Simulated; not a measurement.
# Na4Ca3: one candidate of a structure search, part 2 of 2

Aim: relax a trial structure of Na4Ca3 and see where it ends.

DFT PBE, scalar-relativistic, plane waves, PAW.

## 4. Relaxation on the finer mesh

The end of the coarse run is made exact in the group found at a tolerance of 0.06 Å and reduced to its primitive cell.

Contents of input.yaml:

```yaml
crystal:
  lattice:
    - [6.9453802, 0.0, 0.0]
    - [0.0, 6.9453802, 0.0]
    - [0.0, 0.0, 6.9453802]
  atoms:
    - { symbol: Na, position: [0.5, 0.5, 0.5] }
    - { symbol: Na, position: [0.5, 0.0, 0.0] }
    - { symbol: Na, position: [0.0, 0.5, 0.0] }
    - { symbol: Na, position: [0.0, 0.0, 0.5] }
    - { symbol: Ca, position: [0.5, 0.5, 0.0] }
    - { symbol: Ca, position: [0.0, 0.5, 0.5] }
    - { symbol: Ca, position: [0.5, 0.0, 0.5] }
basis:
  ecutwfc: 420
kpoints:
  mp_grid: { grid: [6, 6, 6] }
hamiltonian:
  xc: pbe
scf:
  occupations: { method: gaussian, width: 0.1 }
output:
  forces: true
  stress: true
  eigenvalues: true
  write_density: true
  write_potential: true
  elf: true
  volumetric_format: npy
relax:
  adjacent_minimum: "off"
  f_tol: 0.01
  max_steps: 80
  cell: { stress_tol: 0.05 }
```

Run with:

```bash
$ dft run input.yaml --threads 1 --pin off --max-ram 2048MiB --backend cpu --events-out ev --progress --plain --runs-dir out
```

Standard output:

```text
Warning: RAYON_NUM_THREADS=1 ignored (pool sized by the plan → 1); use --threads N
Engine: dft, aarch64-unknown-linux-gnu
Pseudopotentials: kind: paw
Pseudopotential: Na, paw, valence charge 9, recommended cutoff 420 eV (normal), Na.paw
Pseudopotential: Ca, paw, valence charge 10, recommended cutoff 420 eV (normal), Ca.paw
Functional definition: PBE
  parameter kappa = 0.804
  parameter beta = 0.06672455060314922
  exchange = pbe_x(kappa = kappa, mu = beta*pi^2/3)
  correlation = pbe_c(beta = beta)
Crystal: 7 atoms, lattice volume = 335.033 Å³
Basis set: ecut = 420 eV, 6619 PW (Γ), exchange–correlation on 96×96×96 points (8 copies of the dense FFT grid, shifted against one another)
Bands: 40, of which v1, the nominal top of the filled ones, is band 33 counted from 1 (32 counted from 0)
Symmetry: 48 space group operations
Space group: Pm-3m (ITA 221), of the structure as read, at distance tolerance 6.9e-5 Å
k-points: 20 of 216
Non-local potential: Na, projectors of the file, l = 0: 3, l = 1: 2, l = 2: 1
Non-local potential: Ca, projectors of the file, l = 0: 3, l = 1: 2, l = 2: 2
PAW form: soft (Blöchl's): semilocal exchange-correlation on the pseudo side does not see the compensation charge
PAW one-centre angular grid: Na, 110 points (default); XC on 64 Gauss nodes
PAW one-centre angular grid: Ca, 110 points (default); XC on 64 Gauss nodes
Initial density: superposition of atomic densities (neutral atoms: chi_scale 0, normalization atom), corrected by the library's trained network
Initial wavefunctions: pseudopotential atomic-orbital guess
Functional: x = pbe(κ = 0.804, μ = 0.2195149727645171), c = pbe(β = 0.06672455060314922)
SCF iter   1: F=—  HF=-11393.560301 eV  |F-HF|=—  |Δ(HF+E_count)|=         —  Δρ=1.55e-3  dr2=2.95e-2  ethr=1.77e-3  ⟨swp⟩=11.7  Hψ=4511  notcnv=0
preconditioner: auto → LDOS  [metal: Δε(μ)=0.029 eV  Ē_g=2.045 eV  σ=0.100 eV  W_gap=0.16  n_scr=56 (ndim 8)  ℏωp=6.4 eV  f_vac=0.044  D(μ)=6.57/eV (n_scr^D=32)  β→1.0]
SCF iter   2: F=—  HF=-11393.556045 eV  |F-HF|=—  |Δ(HF+E_count)|=   4.26e-3  Δρ=6.37e-4  dr2=2.69e-3  ethr=4.48e-5  ⟨swp⟩=3.7  Hψ=1856  notcnv=0  defer=14
SCF iter   3: F=—  HF=-11393.556061 eV  |F-HF|=—  |Δ(HF+E_count)|=   1.57e-5  Δρ=4.62e-4  dr2=7.85e-4  ethr=4.07e-6  ⟨swp⟩=2.0  Hψ=1346  notcnv=0  defer=14
SCF iter   4: F=—  HF=-11393.555823 eV  |F-HF|=—  |Δ(HF+E_count)|=   2.38e-4  Δρ=1.10e-4  dr2=4.09e-5  ethr=1.19e-6  ⟨swp⟩=2.1  Hψ=1468  notcnv=0  defer=14
SCF iter   5: F=—  HF=-11393.555918 eV  |F-HF|=—  |Δ(HF+E_count)|=   9.44e-5  Δρ=3.18e-5  dr2=2.29e-6  ethr=6.19e-8  ⟨swp⟩=2.6  Hψ=1498  notcnv=0  defer=14
SCF iter   6: F=—  HF=-11393.555919 eV  |F-HF|=—  |Δ(HF+E_count)|=   1.04e-6  Δρ=5.32e-6  dr2=1.42e-7  ethr=3.47e-9  ⟨swp⟩=2.0  Hψ=1462  notcnv=0  defer=14
SCF iter   7: F=-11393.555919 eV  HF=-11393.555919 eV  |F-HF|=2.04e-9  |Δ(HF+E_count)|=   2.77e-7  Δρ=8.86e-7  dr2=6.84e-9  ethr=1.52e-10  ⟨swp⟩=19.6  Hψ=5617  notcnv=0
SCF 1 converged in 7 iterations: F = -11393.555919 eV  dr2 = 6.84e-9
relax step   1: F+E_penalty+E_count = -11393.55591894 eV  Δ(F+E_penalty+E_count) = +0.000e0 eV  max|allowed force component| = 3.032e-29 eV/Å  Δτ_max = 0.0000 Å  P = +0.117 GPa  Ω = 335.033 Å³  (7 SCF iters, dr2 threshold 1.00e-7 eV, accepted)
Crystal: 7 atoms, lattice volume = 336.510 Å³
Initial density: handed on by an earlier stage of this run
Initial wavefunctions: those handed on with the density
iter 1 solved again at ethr=4.67e-8 eV; its pass at ethr=3.10e-3 eV (dr2=3.08e-5 eV) is discarded
SCF iter   1: F=—  HF=-11393.556908 eV  |F-HF|=—  |Δ(HF+E_count)|=         —  Δρ=3.64e-5  dr2=1.86e-5  ethr=4.67e-8  ⟨swp⟩=3.6  Hψ=4240  notcnv=0
preconditioner: auto → LDOS  [metal: Δε(μ)=0.026 eV  Ē_g=2.005 eV  σ=0.100 eV  W_gap=0.15  n_scr=56 (ndim 8)  ℏωp=6.4 eV  f_vac=0.043  D(μ)=6.94/eV (n_scr^D=32)  β→1.0]
SCF iter   2: F=—  HF=-11393.556805 eV  |F-HF|=—  |Δ(HF+E_count)|=   1.03e-4  Δρ=1.56e-5  dr2=2.08e-6  ethr=2.83e-8  ⟨swp⟩=2.0  Hψ=913  notcnv=0
SCF iter   3: F=—  HF=-11393.556805 eV  |F-HF|=—  |Δ(HF+E_count)|=   1.27e-8  Δρ=1.54e-5  dr2=4.90e-7  ethr=3.15e-9  ⟨swp⟩=2.0  Hψ=1472  notcnv=0
SCF iter   4: F=-11393.556805 eV  HF=-11393.556805 eV  |F-HF|=9.66e-9  |Δ(HF+E_count)|=   2.86e-7  Δρ=2.21e-6  dr2=3.01e-8  ethr=5.15e-11  ⟨swp⟩=8.4  Hψ=5276  notcnv=0
SCF 2 converged in 4 iterations: F = -11393.556805 eV  dr2 = 3.01e-8
relax step   2: F+E_penalty+E_count = -11393.55680473 eV  Δ(F+E_penalty+E_count) = -8.858e-4 eV  max|allowed force component| = 1.533e-28 eV/Å  Δτ_max = 0.0000 Å  P = +0.083 GPa  Ω = 336.510 Å³  energy of the carried Pulay correction = -3.286e-5 eV  (4 SCF iters, dr2 threshold 3.40e-8 eV, accepted)
Crystal: 7 atoms, lattice volume = 340.188 Å³
Basis set: ecut = 420 eV, 6667 PW (Γ), exchange–correlation on 96×96×96 points (8 copies of the dense FFT grid, shifted against one another)
iter 1 solved again at ethr=2.95e-7 eV; its pass at ethr=3.10e-3 eV (dr2=1.95e-4 eV) is discarded
SCF iter   1: F=—  HF=-11393.557604 eV  |F-HF|=—  |Δ(HF+E_count)|=         —  Δρ=8.90e-5  dr2=1.16e-4  ethr=2.95e-7  ⟨swp⟩=3.0  Hψ=4247  notcnv=0
preconditioner: auto → LDOS  [metal: Δε(μ)=0.028 eV  Ē_g=1.998 eV  σ=0.100 eV  W_gap=0.15  n_scr=56 (ndim 8)  ℏωp=6.4 eV  f_vac=0.043  D(μ)=6.98/eV (n_scr^D=32)  β→1.0]
SCF iter   2: F=—  HF=-11393.557574 eV  |F-HF|=—  |Δ(HF+E_count)|=   2.98e-5  Δρ=3.88e-5  dr2=1.36e-5  ethr=1.76e-7  ⟨swp⟩=2.0  Hψ=913  notcnv=0
SCF iter   3: F=—  HF=-11393.557687 eV  |F-HF|=—  |Δ(HF+E_count)|=   1.13e-4  Δρ=3.85e-5  dr2=3.04e-6  ethr=2.06e-8  ⟨swp⟩=2.0  Hψ=1471  notcnv=0
SCF iter   4: F=—  HF=-11393.557686 eV  |F-HF|=—  |Δ(HF+E_count)|=   1.80e-6  Δρ=5.40e-6  dr2=1.83e-7  ethr=4.60e-9  ⟨swp⟩=2.0  Hψ=1468  notcnv=0
SCF iter   5: F=-11393.557686 eV  HF=-11393.557686 eV  |F-HF|=3.57e-9  |Δ(HF+E_count)|=   1.10e-7  Δρ=9.81e-7  dr2=2.88e-9  ethr=2.60e-11  ⟨swp⟩=9.6  Hψ=5199  notcnv=0
SCF 3 converged in 5 iterations: F = -11393.557686 eV  dr2 = 2.88e-9
relax step   3: F+E_penalty+E_count = -11393.55768562 eV  Δ(F+E_penalty+E_count) = -8.809e-4 eV  max|allowed force component| = 2.137e-29 eV/Å  Δτ_max = 0.0000 Å  P = +0.002 GPa  Ω = 340.188 Å³  energy of the carried Pulay correction = -1.141e-4 eV  (5 SCF iters, dr2 threshold 1.72e-8 eV, accepted)
Initial wavefunctions: pseudopotential atomic-orbital guess (no wavefunctions were taken with the density)
iter 1 solved again at ethr=3.30e-7 eV; its pass at ethr=3.10e-3 eV (dr2=2.18e-4 eV) is discarded
SCF iter   1: F=—  HF=-11393.552771 eV  |F-HF|=—  |Δ(HF+E_count)|=         —  Δρ=1.91e-4  dr2=2.64e-5  ethr=3.30e-7  ⟨swp⟩=5.2  Hψ=6619  notcnv=0
preconditioner: auto → LDOS  [metal: Δε(μ)=0.026 eV  Ē_g=1.996 eV  σ=0.100 eV  W_gap=0.15  n_scr=56 (ndim 8)  ℏωp=6.4 eV  f_vac=0.043  D(μ)=7.01/eV (n_scr^D=32)  β→1.0]
SCF iter   2: F=—  HF=-11393.557594 eV  |F-HF|=—  |Δ(HF+E_count)|=   4.82e-3  Δρ=1.73e-5  dr2=7.16e-6  ethr=3.99e-8  ⟨swp⟩=4.0  Hψ=1099  notcnv=0
SCF iter   3: F=—  HF=-11393.557584 eV  |F-HF|=—  |Δ(HF+E_count)|=   9.76e-6  Δρ=1.38e-5  dr2=2.76e-6  ethr=1.09e-8  ⟨swp⟩=2.0  Hψ=890  notcnv=0
SCF iter   4: F=—  HF=-11393.557792 eV  |F-HF|=—  |Δ(HF+E_count)|=   2.08e-4  Δρ=8.65e-6  dr2=4.80e-7  ethr=4.18e-9  ⟨swp⟩=2.0  Hψ=903  notcnv=0
SCF iter   5: F=—  HF=-11393.557792 eV  |F-HF|=—  |Δ(HF+E_count)|=   4.43e-7  Δρ=2.07e-6  dr2=8.10e-9  ethr=7.27e-10  ⟨swp⟩=2.1  Hψ=1449  notcnv=0
SCF iter   6: F=—  HF=-11393.557793 eV  |F-HF|=—  |Δ(HF+E_count)|=   3.13e-7  Δρ=6.15e-7  dr2=6.25e-9  ethr=1.23e-11  ⟨swp⟩=3.8  Hψ=1507  notcnv=0
SCF iter   7: F=—  HF=-11393.557793 eV  |F-HF|=—  |Δ(HF+E_count)|=  3.98e-10  Δρ=2.14e-7  dr2=7.11e-10  ethr=9.47e-12  ⟨swp⟩=2.0  Hψ=888  notcnv=0
SCF iter   8: F=-11393.557793 eV  HF=-11393.557793 eV  |F-HF|=1.46e-11  |Δ(HF+E_count)|=  3.64e-12  Δρ=4.50e-8  dr2=8.67e-12  ethr=1.00e-12  ⟨swp⟩=9.2  Hψ=4154  notcnv=0
SCF 4 converged in 8 iterations: F = -11393.557793 eV  dr2 = 8.67e-12
relax step   4: F+E_penalty+E_count = -11393.55779251 eV  Δ(F+E_penalty+E_count) = -1.069e-4 eV  max|allowed force component| = 2.843e-29 eV/Å  Δτ_max = 0.0000 Å  P = +0.001 GPa  Ω = 340.188 Å³  stress off target by 1.39e-3 GPa  SCF on the basis re-selected at this cell (its energy is not comparable with the rows above)  (8 SCF iters)
basis re-selected at this cell: Δ(F+E_penalty+E_count) = -1.069e-4 eV, ΔP = -0.000 GPa vs the last step (what re-selecting the basis moved, of the pressure what is left beyond the Pulay correction that the steps carried, after the strain that the cell walked since its last selection, with what the two solves' SCF thresholds leave and, on support functions, any second-order correction that the steps lacked; it is no measure of the basis error at this ecutwfc). This SCF's stress stands 1.39e-3 GPa from its target on what of the cell is left free (relax.cell.stress_tol is 5.00e-2 GPa) and its largest allowed force component is 2.84e-29 eV/Å (relax.f_tol is 1.00e-2 eV/Å): within both
SCF converged after 8 iterations
Free energy (F): -11393.557793 eV
Harris-Foulkes:  -11393.557793 eV  (|F-HF|=1.46e-11)
Internal energy: -11393.522802 eV  (E = F + TS)
E sigma→0 (E₀):  -11393.540297 eV
Entropy (-TS):   -0.034991 eV (-4.999 meV/atom)
Fermi energy:    2.135025 eV
--- Per-component energies (eV) ---
  E_band       = -1581.606196
  E_kinetic    = 1302.481277
  E_local      = -9088.329652  (includes V_loc(G=0)·N_el)
  E_nonlocal   = 651.636060
  E_hartree    = 3303.385278
  E_xc         = -558.099508
  E_vxc        = -701.274945  (∫ρ·V_xc dr)
  E_paw        = -3627.210251  (= ΣΔE_a)
  E_vpaw       = -352.889558  (= ΣTr[D̂ρ^β])
  E_aug_tail   = -0.000132  (compensation charges beyond the density's cutoff)
  E_ewald      = -3377.385873
  E_smearing   = -0.034991  (= −TS)
  E_closure    = -0.000000  (closes the sum)
  Σ components = -11393.557793   (vs F -11393.557793, Δ=0.00e0)
--- Forces (eV/Å), atoms counted from 1 ---
  atom   1  Na    -0.00000000    -0.00000000     0.00000000
  atom   2  Na    -0.00000000    -0.00000000     0.00000000
  atom   3  Na    -0.00000000     0.00000000    -0.00000000
  atom   4  Na     0.00000000     0.00000000    -0.00000000
  atom   5  Ca    -0.00000000    -0.00000000     0.00000000
  atom   6  Ca     0.00000000     0.00000000     0.00000000
  atom   7  Ca     0.00000000    -0.00000000     0.00000000
  max |Σ_I F_I| component: 5.55e-29 eV/Å
--- Stress (GPa, compression-positive) ---
        0.001387      -0.000000      -0.000000
       -0.000000       0.001387       0.000000
        0.000000       0.000000       0.001387
  P = ⅓ Tr σ = 0.0014 GPa (0.014 kbar)
--- Band table (eV; the first three rows and the last of 20) ---
  k-point 0: bands = ["-50.8672", "-50.8672", "-50.8672", "-50.5430", "-40.9110", "-40.9106", "-40.9106", "-22.8023", "-22.8023", "-22.8023", "-22.8021", "-22.8021", "-22.8021", "-22.7749", "-22.7749", "-22.7749", "-22.4754", "-22.4754", "-22.4754", "-21.8811", "-21.8811", "-21.8811", "-21.8804", "-21.8804", "-21.8804", "-21.8508", "-21.8508", "-21.8508", "-1.1965", "1.5004", "1.5004", "1.7942", "1.9970", "1.9970", "1.9970", "2.8064", "2.8064", "2.8064", "3.8680", "3.8680"]
  k-point 1: bands = ["-50.8672", "-50.8672", "-50.8672", "-50.5430", "-40.9109", "-40.9106", "-40.9106", "-22.8023", "-22.8023", "-22.8021", "-22.8021", "-22.8018", "-22.8016", "-22.7749", "-22.7749", "-22.7749", "-22.4754", "-22.4754", "-22.4747", "-21.8816", "-21.8811", "-21.8811", "-21.8810", "-21.8805", "-21.8805", "-21.8516", "-21.8508", "-21.8508", "-1.1084", "0.9667", "1.5987", "1.7878", "2.0369", "2.0369", "2.5164", "2.7386", "2.7386", "2.8383", "3.6172", "3.8176"]
  k-point 2: bands = ["-50.8672", "-50.8672", "-50.8672", "-50.5430", "-40.9109", "-40.9107", "-40.9106", "-22.8022", "-22.8022", "-22.8021", "-22.8021", "-22.8008", "-22.8007", "-22.7749", "-22.7749", "-22.7749", "-22.4754", "-22.4754", "-22.4732", "-21.8827", "-21.8821", "-21.8809", "-21.8809", "-21.8806", "-21.8806", "-21.8534", "-21.8508", "-21.8508", "-0.8556", "0.2829", "1.8870", "1.9295", "2.1489", "2.1489", "2.5721", "2.5721", "2.9132", "2.9589", "2.9683", "3.5667"]
  k-point 19: bands = ["-50.8672", "-50.8672", "-50.8672", "-50.5430", "-40.9107", "-40.9107", "-40.9107", "-22.8006", "-22.8006", "-22.8006", "-22.7999", "-22.7999", "-22.7999", "-22.7756", "-22.7745", "-22.7745", "-22.4724", "-22.4724", "-22.4724", "-21.8855", "-21.8855", "-21.8855", "-21.8806", "-21.8806", "-21.8806", "-21.8592", "-21.8519", "-21.8519", "0.7551", "0.7551", "0.7551", "0.9869", "1.4315", "1.4315", "1.4315", "2.0107", "3.2837", "3.2837", "3.2837", "3.5352"]
--- Relaxed structure (3 steps of the walk, 3 accepted, 1 SCFs on fresh bases) ---
  F+E_penalty+E_count = -11393.55779251 eV   max|allowed force component| = 2.843e-29 eV/Å   (the final SCF, on the basis selected at the relaxed cell)
  cell:  # Å, volume = 340.1883 Å³
    - [6.980819987039155, -7.703719777548943e-34, -3.209883240645393e-34]
    - [-6.740754805355324e-34, 6.980819987039155, 0.0]
    - [-3.2098832406453932e-34, 0.0, 6.980819987039155]
  atoms:
    - { symbol: Na, position: [0.5, 0.5, 0.5] }
    - { symbol: Na, position: [0.5, 5.602435564118453e-46, -1.1408696165028537e-46] }
    - { symbol: Na, position: [4.3634380640492746e-45, 0.5, -2.738168605346732e-46] }
    - { symbol: Na, position: [4.2835651634528794e-45, -9.75772803440447e-47, 0.5] }
    - { symbol: Ca, position: [0.5, 0.5, 1.3654860899742917e-45] }
    - { symbol: Ca, position: [5.930463976988068e-46, 0.5, 0.5] }
    - { symbol: Ca, position: [0.5, 6.634871116332866e-47, 0.5] }
```

Wall time 48 s (1 thread of Arm Neoverse V2, shared host); peak memory 0.56 GiB.

Step by step:

```
step  energy from step 1 (eV/cell)  largest force component (eV/Å)  pressure (GPa)  volume (Å³)
   1                        0.0000                          0.0000            0.12       335.03
   2                       -0.0009                          0.0000            0.08       336.51
   3                       -0.0018                          0.0000            0.00       340.19
   4                       -0.0019                          0.0000            0.00       340.19
```

Step 1 is the start. Step 4 repeats the geometry before it on a plane-wave basis chosen anew for that cell, so its energy need not be comparable with the rows above.

|  | before | after | change |
| --- | --- | --- | --- |
| a (Å) | 6.945 | 6.981 | +0.5 % |
| b (Å) | 6.945 | 6.981 | +0.5 % |
| c (Å) | 6.945 | 6.981 | +0.5 % |
| volume (Å³/atom) | 47.86 | 48.60 | +1.5 % |
| shortest distance (Å) | 3.473 | 3.490 | +0.5 % |
| space group (0.01 Å) | Pm-3m | Pm-3m | same |

The run keeps the 48 symmetry operations of the start, so it could not have lowered the symmetry.

Density in a lattice plane of the grid's cell (edges 6.98 and 6.98 Å, at 0.500 of the third edge), which holds Na and Ca.

Values in e/Å³, 12 rows by 12 columns:
```
 2.54  0.32  0.05  0.04  0.09  0.97  2.76  0.97  0.09  0.04  0.05  0.32
 0.06  0.05  0.04  0.04  0.05  0.09  0.15  0.09  0.05  0.04  0.04  0.05
 0.05  0.04  0.04  0.04  0.04  0.04  0.05  0.04  0.04  0.04  0.04  0.04
 0.16  0.09  0.05  0.04  0.04  0.05  0.06  0.05  0.04  0.04  0.05  0.09
 2.91  0.97  0.09  0.04  0.05  0.38  2.77  0.38  0.05  0.04  0.09  0.97
 6.73  2.76  0.15  0.05  0.06  2.77 18.06  2.77  0.06  0.05  0.15  2.76
 2.91  0.97  0.09  0.04  0.05  0.38  2.77  0.38  0.05  0.04  0.09  0.97
 0.16  0.09  0.05  0.04  0.04  0.05  0.06  0.05  0.04  0.04  0.05  0.09
 0.05  0.04  0.04  0.04  0.04  0.04  0.05  0.04  0.04  0.04  0.04  0.04
 0.06  0.05  0.04  0.04  0.05  0.09  0.15  0.09  0.05  0.04  0.04  0.05
 2.54  0.32  0.05  0.04  0.09  0.97  2.76  0.97  0.09  0.04  0.05  0.32
19.81  2.54  0.06  0.05  0.16  2.91  6.73  2.91  0.16  0.05  0.06  2.54
```
Columns run along the first of these edges and rows up along the second, over one cell in 12 and 12 even steps from the bottom left corner. Atoms in the plane (fractional): Na at (0.50, 0.50), Na at (0.00, 1.00), Ca at (0.50, 0.00), Ca at (0.00, 0.50).

ELF in the same plane.

Values, 12 rows by 12 columns:
```
0.61 0.28 0.08 0.40 0.07 0.72 0.86 0.72 0.07 0.40 0.08 0.28
0.04 0.08 0.49 0.58 0.18 0.07 0.14 0.07 0.18 0.58 0.49 0.08
0.29 0.40 0.58 0.60 0.53 0.35 0.26 0.35 0.53 0.60 0.58 0.40
0.17 0.07 0.18 0.53 0.41 0.09 0.04 0.09 0.41 0.53 0.18 0.07
0.85 0.72 0.07 0.35 0.09 0.28 0.57 0.28 0.09 0.35 0.07 0.72
0.76 0.86 0.14 0.26 0.04 0.57 0.27 0.57 0.04 0.26 0.14 0.86
0.85 0.72 0.07 0.35 0.09 0.28 0.57 0.28 0.09 0.35 0.07 0.72
0.17 0.07 0.18 0.53 0.41 0.09 0.04 0.09 0.41 0.53 0.18 0.07
0.29 0.40 0.58 0.60 0.53 0.35 0.26 0.35 0.53 0.60 0.58 0.40
0.04 0.08 0.49 0.58 0.18 0.07 0.14 0.07 0.18 0.58 0.49 0.08
0.61 0.28 0.08 0.40 0.07 0.72 0.86 0.72 0.07 0.40 0.08 0.28
0.18 0.61 0.04 0.29 0.17 0.85 0.76 0.85 0.17 0.29 0.04 0.61
```
Columns run along the first of these edges and rows up along the second, over one cell in 12 and 12 even steps from the bottom left corner. Atoms in the plane (fractional): Na at (0.50, 0.50), Na at (0.00, 1.00), Ca at (0.50, 0.00), Ca at (0.00, 0.50).

Both are smooth fields of the valence electrons: close to the nuclei they are not physical.

Maxima of ELF outside the ion cores: 0.64 between the atoms, 2.0 Å from Na.

## 5. Summary of results

What follows sums up all 2 parts. Changes of volume or cell count from the first structure of part 1.

| quantity | value |
| --- | --- |
| symmetry at the end (tolerance 0.05 Å) | space group Pm-3m (No. 221) |
| conventional cell | a = 6.981 Å, b = 6.981 Å, c = 6.981 Å, α = 90.00°, β = 90.00°, γ = 90.00° |
| volume | 48.60 Å³/atom |
| energy over the elements | +0.39 eV/atom |
| gap on the mesh | none (metal) |

The space group Pm-3m (No. 221) is kept, and the volume per atom grows by 172.6 % from the first guess. The formation energy is positive, so the separate elements lie lower. No finished test with a distortion of lower symmetry is shown, so the end may be a saddle point.
